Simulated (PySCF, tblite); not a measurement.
# allyl methyl carbonate (C₅H₈O₃): geometry, infrared bands and NMR shifts

Aim: predict the infrared bands and NMR shifts of allyl methyl carbonate (C₅H₈O₃) (`C=CCOC(=O)OC`).

Computed with tblite 0.8.0 and PySCF 2.14.0, with density-fitted response routines of our own, on a single molecule in the gas phase. Atoms count from 0, in the outputs and in this text.

**1. The molecule as given**

16 atoms, charge 0, multiplicity 1; geometry from: force field or distance geometry start.

Bonds of the start (Å): C0–C1 1.31, C1–C2 1.48, C2–O3 1.38, O3–C4 1.37, C4–O5 1.26, C4–O6 1.40, O6–C7 1.40, C0–H8 1.08, C0–H9 1.11, C1–H10 1.10, C2–H11 1.11, C2–H12 1.14, C7–H13 1.12, C7–H14 1.12, C7–H15 1.12.

**2. Relaxing the molecule with GFN2-xTB**

The job: settings as JSON, then the geometry in Å.

```
{"job": {"kind": "relax", "xc": "GFN2-xTB", "basis": "xTB"}, "charge": 0, "multiplicity": 1}
C     -2.172000     0.773300     0.153500
C     -2.264800    -0.531600     0.053600
C     -1.227900    -1.517400     0.437300
O     -0.039400    -1.010200     0.928200
C      0.830300    -0.208500     0.245600
O      0.609500     0.155400    -0.940700
O      1.990100     0.196800     0.926900
C      2.931700     1.021500     0.301100
H     -1.329100     1.331300     0.524300
H     -3.045200     1.384500    -0.163300
H     -3.213400    -0.933600    -0.341200
H     -1.116100    -2.201700    -0.426800
H     -1.651400    -2.174600     1.262700
H      3.839400     1.106800     0.946300
H      2.546700     2.030400     0.011300
H      3.304100     0.586200    -0.662600
```

On the command line:

```console
OMP_NUM_THREADS=1 python probes_run.py task.json out
```

The driver reads the jobs from task.json and runs them one after another.

Output:

```text
step      E/eV     max force
  0    -733.18880    4.058
  1    -733.48172    4.697
  2    -733.62101    1.273
  3    -733.66234    0.620
  4    -733.74975    1.101
  5    -733.79123    0.972
  6    -733.83171    0.418
  7    -733.85286    0.346
  8    -733.86816    0.357
  9    -733.87867    0.279
 10    -733.88409    0.222
 11    -733.88746    0.140
 12    -733.89027    0.139
 13    -733.89307    0.138
 14    -733.89606    0.152
 15    -733.89934    0.200
 16    -733.90290    0.204
 17    -733.90663    0.168
 18    -733.91043    0.193
 19    -733.91425    0.169
 20    -733.91815    0.143
 21    -733.92222    0.178
 22    -733.92635    0.189
 23    -733.93009    0.148
 24    -733.93288    0.142
 25    -733.93476    0.141
 26    -733.93625    0.125
 27    -733.93788    0.113
 28    -733.93968    0.109
 29    -733.94113    0.107
 30    -733.94202    0.079
 31    -733.94273    0.107
 32    -733.94335    0.118
 33    -733.94407    0.068
 34    -733.94503    0.071
 35    -733.94558    0.063
 36    -733.94622    0.057
 37    -733.94666    0.049
 38    -733.94701    0.054
 39    -733.94732    0.052
 40    -733.94771    0.053
 41    -733.94814    0.053
 42    -733.94858    0.052
 43    -733.94903    0.066
 44    -733.94948    0.064
 45    -733.94989    0.059
 46    -733.95023    0.072
 47    -733.95050    0.065
 48    -733.95071    0.035
 49    -733.95083    0.026
 50    -733.95091    0.054
 51    -733.95097    0.032
 52    -733.95105    0.030
 53    -733.95124    0.025
 54    -733.95133    0.031
 55    -733.95141    0.034
 56    -733.95146    0.029
 57    -733.95152    0.019
 58    -733.95158    0.017
 59    -733.95162    0.014
 60    -733.95165    0.018
 61    -733.95168    0.015
 62    -733.95172    0.018
 63    -733.95179    0.024
 64    -733.95189    0.029
 65    -733.95201    0.026
 66    -733.95211    0.025
 67    -733.95218    0.020
 68    -733.95224    0.020
 69    -733.95230    0.027
 70    -733.95237    0.023
 71    -733.95243    0.017
 72    -733.95246    0.013
 73    -733.95248    0.013
 74    -733.95250    0.012
 75    -733.95252    0.010
 76    -733.95255    0.012
 77    -733.95258    0.016
 78    -733.95263    0.024
 79    -733.95270    0.029
 80    -733.95279    0.025
 81    -733.95289    0.024
 82    -733.95299    0.027
 83    -733.95308    0.028
 84    -733.95319    0.038
 85    -733.95329    0.034
 86    -733.95337    0.025
 87    -733.95340    0.011
 88    -733.95342    0.011
 89    -733.95343    0.009
```

Step by step: (not every step is listed)

```
step  energy from step 0 (eV)  largest force (eV/Å)
   0                   0.0000                4.0578
   1                  -0.2929                4.6973
   2                  -0.4322                1.2732
   3                  -0.4735                0.6203
   4                  -0.5609                1.1006
   5                  -0.6024                0.9717
   6                  -0.6429                0.4184
   7                  -0.6641                0.3465
   8                  -0.6794                0.3574
  15                  -0.7105                0.2004
  22                  -0.7375                0.1886
  29                  -0.7523                0.1067
  36                  -0.7574                0.0569
  43                  -0.7602                0.0664
  50                  -0.7621                0.0536
  57                  -0.7627                0.0191
  64                  -0.7631                0.0291
  71                  -0.7636                0.0165
  78                  -0.7638                0.0239
  84                  -0.7644                0.0385
  85                  -0.7645                0.0345
  86                  -0.7646                0.0246
  87                  -0.7646                0.0110
  88                  -0.7646                0.0108
  89                  -0.7646                0.0085
```

Distances of close pairs at the start and the end, largest changes first:

```
  bond  before (Å)  after (Å)  change (Å)
 C4–O6       1.405      1.335      -0.070
 C4–O5       1.260      1.198      -0.062
C2–H12       1.137      1.094      -0.043
 C2–O3       1.382      1.425      +0.043
 C0–H9       1.112      1.076      -0.036
 O3–C4       1.366      1.332      -0.033
C7–H15       1.121      1.091      -0.030
C7–H13       1.117      1.087      -0.030
```

The next job starts from the end point, and lists it.

**3. Infrared spectrum with GFN2-xTB**

The job: settings as JSON, then the geometry in Å.

```
{"job": {"kind": "ir", "xc": "GFN2-xTB", "basis": "xTB"}, "charge": 0, "multiplicity": 1}
C     -2.275852     0.818152     0.287103
C     -2.252734    -0.470899     0.011663
C     -1.158050    -1.418374     0.406192
O     -0.050888    -0.776608     1.032609
C      0.855945    -0.248053     0.212205
O      0.853900    -0.321702    -0.983465
O      1.788480     0.357849     0.950376
C      2.847815     0.974321     0.229606
H     -1.482527     1.294310     0.838993
H     -3.087786     1.449633    -0.027640
H     -3.053564    -0.944128    -0.539407
H     -0.808894    -1.958695    -0.482667
H     -1.527756    -2.137847     1.143238
H      3.670902     1.078898     0.931899
H      2.533221     1.955020    -0.133200
H      3.140190     0.357068    -0.621432
```

Output:

```text
mode    cm-1     km/mol
  1     -33.9      0.06
  2      42.4      0.05
  3      70.5      4.09
  4      94.4      0.14
  5     156.7      4.69
  6     221.8      5.81
  7     283.2      1.46
  8     331.2     25.91
  9     442.6      1.27
 10     545.2      4.44
 11     615.1      3.12
 12     669.0      0.87
 13     723.3     82.54
 14     894.5     18.37
 15     911.1     20.05
 16     936.4      7.75
 17     987.3     15.89
 18    1002.2      7.18
 19    1022.8     29.09
 20    1070.9      5.47
 21    1120.6     16.01
 22    1132.0      8.35
 23    1153.3     61.39
 24    1199.1    634.82
 25    1228.7    154.67
 26    1274.8      4.63
 27    1317.0      2.82
 28    1385.5     12.43
 29    1404.4      2.56
 30    1411.6      5.52
 31    1443.4      9.26
 32    1462.5      7.30
 33    1721.1     10.15
 34    1806.0    534.12
 35    2912.8     12.33
 36    2947.3     15.54
 37    2975.8     17.72
 38    2991.2     12.55
 39    3040.4      7.26
 40    3069.7     24.56
 41    3109.8     12.23
 42    3138.3     34.75
```

Which atoms move in the most intense modes:

```
cm⁻¹  km/mol                                 atoms
 331    25.9             O5 44 %, C2 11 %, C7 11 %
 723    82.5                               C4 74 %
1023    29.1                     H10 34 %, H8 27 %
1153    61.4  H13 25 %, H15 15 %, C7 14 %, O6 13 %
1199   634.8                      C4 49 %, O6 22 %
1229   154.7           H12 37 %, H11 30 %, O3 16 %
1806   534.1                      C4 65 %, O5 33 %
3138    34.8                      H9 66 %, H8 23 %
```

**4. Shielding tensors: PBE0/pcSseg-1**

Same as in step 3 but for these lines:

```diff
@@ -1,2 +1,2 @@
-{"job": {"kind": "ir", "xc": "GFN2-xTB", "basis": "xTB"}, "charge": 0, "multiplicity": 1}
+{"job": {"kind": "nmr", "xc": "PBE0", "basis": "pcSseg-1"}, "charge": 0, "multiplicity": 1}
 C     -2.275852     0.818152     0.287103
```

Method: GIAO PBE0/pcSseg-1 NMR shielding, non-relativistic, gas phase.

Output:

```text
coarse grid: 13648 points
cycle   1  E = -420.2320378737  dE =  1.353e+00  |g| = 9.837e-01  |ddm| = 3.476e+00
cycle   2  E = -419.9754527270  dE =  2.566e-01  |g| = 1.561e+00  |ddm| = 1.377e+00
cycle   3  E = -420.3959317720  dE = -4.205e-01  |g| = 2.580e-01  |ddm| = 9.315e-01
cycle   4  E = -420.4073742785  dE = -1.144e-02  |g| = 8.151e-02  |ddm| = 2.077e-01
cycle   5  E = -420.4084280070  dE = -1.054e-03  |g| = 1.689e-02  |ddm| = 4.615e-02
cycle   6  E = -420.4084882978  dE = -6.029e-05  |g| = 5.572e-03  |ddm| = 1.525e-02
cycle   7  E = -420.4084946226  dE = -6.325e-06  |g| = 2.034e-03  |ddm| = 4.889e-03
final grid: 132640 points
cycle   8  E = -420.4881594873  dE = -2.258e-05  |g| = 1.428e-02  |ddm| = 2.421e-02
cycle   9  E = -420.4881232919  dE =  3.620e-05  |g| = 2.003e-02  |ddm| = 1.890e-02
cycle  10  E = -420.4881963831  dE = -7.309e-05  |g| = 1.526e-03  |ddm| = 1.147e-02
cycle  11  E = -420.4881969250  dE = -5.419e-07  |g| = 2.830e-04  |ddm| = 1.168e-03
cycle  12  E = -420.4881969395  dE = -1.457e-08  |g| = 1.342e-04  |ddm| = 2.777e-04
cycle  13  E = -420.4881969433  dE = -3.790e-09  |g| = 2.965e-05  |ddm| = 1.001e-04
cycle  14  E = -420.4881969434  dE = -1.048e-10  |g| = 1.775e-05  |ddm| = 2.661e-05
converged SCF energy = -420.4881969434

GIAO shielding tensors (ppm)
atom      isotropic    diamagn.    paramagn.     s11        s22        s33       span
  0 C       68.055     255.812    -187.757    -48.710     73.417    179.460    228.170
  1 C       44.764     258.653    -213.890    -73.893     58.802    149.382    223.275
  2 C      116.396     245.566    -129.170     89.837    107.347    152.005     62.168
  3 O      180.209     401.284    -221.076     42.002    217.348    281.277    239.276
  4 C       23.515     252.197    -228.682    -64.249     50.958     83.836    148.085
  5 O       29.423     404.176    -374.753   -125.537   -108.683    322.488    448.025
  6 O      191.860     398.775    -206.914     48.287    230.962    296.333    248.046
  7 C      130.871     243.672    -112.800    101.358    110.335    180.921     79.563
  8 H       26.160      33.726      -7.566     22.963     24.938     30.579      7.616
  9 H       26.221      28.938      -2.717     23.717     25.481     29.466      5.749
 10 H       25.661      29.823      -4.163     24.159     25.630     27.193      3.034
 11 H       26.476      30.871      -4.396     22.625     26.263     30.540      7.915
 12 H       27.153      28.565      -1.412     22.548     26.512     32.398      9.850
 13 H       27.876      27.152       0.724     23.867     26.017     33.744      9.877
 14 H       27.954      29.251      -1.296     23.762     25.899     34.203     10.441
 15 H       27.293      28.468      -1.174     23.693     25.861     32.326      8.632
```

Run time: 18 s. Hardware: 1 thread of Intel Xeon 6975P-C, shared host; peak memory 0.95 GiB.

Shifts follow as δ = σ(reference) − σ, with reference shieldings (ppm) from runs at the same level and on the same kind of geometry: ¹H TMS 31.72, ¹³C TMS 186.9, ¹⁷O H2O 336.1. The references are single molecules in the gas phase, so shifts against H2O, NH3 or PH3 are not on the usual liquid scales. Atoms listed in one row are averaged.

```
        atoms                                 environment  σ (ppm)  δ (ppm)  δ scaled to CDCl3
           C4                            carbonate carbon     23.5    163.4              157.6
           C1                                   alkene CH     44.8    142.2              136.8
           C0                        terminal =CH2 carbon     68.1    118.9              114.1
           C2                 allylic sp3 CH2 bonded to O    116.4     70.5               66.9
           C7                   methyl carbon bonded to O    130.9     56.1               52.8
          H10                    hydrogen on an alkene CH    25.66     6.06               5.81
           H8          hydrogen on a terminal =CH2 carbon    26.16     5.56               5.34
           H9          hydrogen on a terminal =CH2 carbon    26.22     5.50               5.29
     H11, H12  hydrogen on an allylic sp3 CH2 bonded to O    26.81     4.90               4.73
H13, H14, H15     hydrogen on a methyl carbon bonded to O    27.71     4.01               3.88
           O5                   carbonate carbonyl oxygen     29.4    306.7                  –
           O3                     carbonate alkoxy oxygen    180.2    155.9                  –
           O6                     carbonate alkoxy oxygen    191.9    144.2                  –
```

The scaled column applies a straight-line fit of computed shieldings to shifts measured in CDCl3 (root-mean-square error 0.16 ppm for H, 1.9 ppm for C).

Charges from the same density, by scheme (e):

```
atoms  Mulliken    IAO  Hirshfeld  ESP fit
   C0     -0.14  -0.32      -0.11    -0.46
   C1     -0.29  -0.15      -0.05    -0.09
   C2      0.11  -0.07       0.01     0.06
   O3     -0.46  -0.34      -0.10    -0.45
   C4      0.71   0.66       0.26     0.99
   O5     -0.45  -0.51      -0.27    -0.58
   O6     -0.46  -0.34      -0.11    -0.42
   C7     -0.04  -0.21      -0.03    -0.13
```

Mayer bond orders: C0–C1 2.00, C1–C2 1.03, C2–O3 0.88, O3–C4 1.08, C4–O5 1.92, C4–O6 1.10, O6–C7 0.87.

**5. Outcome**

| quantity | value |
| --- | --- |
| strongest single infrared mode (GFN2-xTB) | 1199 cm⁻¹, 635 km/mol |
| zero-point energy (GFN2-xTB) | 77.6 kcal/mol |
| ¹³C shifts against TMS (PBE0/pcSseg-1) | 163.4, 142.2, 118.9, 70.5, 56.1 ppm |
| ¹H shifts against TMS (PBE0/pcSseg-1) | 6.06, 5.56, 5.50, 4.90, 4.01 ppm |
| ¹⁷O shifts against H2O (PBE0/pcSseg-1) | 306.7, 155.9, 144.2 ppm |

Over 89 steps the energy fell by 0.765 eV; of the bonded pairs, C4–O6 changed most, 1.405 to 1.335 Å. The lowest mode is imaginary (34i cm⁻¹), so the xTB geometry is not a minimum. The strongest single mode, at 1199 cm⁻¹, moves mainly C4 and O6. Unscaled tight-binding wavenumbers are off by several per cent, some by more. Its intensities can rank the bands wrongly. The most deshielded carbon is C4 (carbonate carbon), at 163.4 ppm: it is a carbonyl in resonance with an O or N lone pair, the region of acids, esters and amides. The most deshielded hydrogen is H10 (hydrogen on an alkene CH), at 6.06 ppm: attached to an sp2 carbon and in the plane of the double bond. At PBE0/pcSseg-1: Shielding is most anisotropic at O5 (span 448 ppm, paramagnetic term -375 ppm).
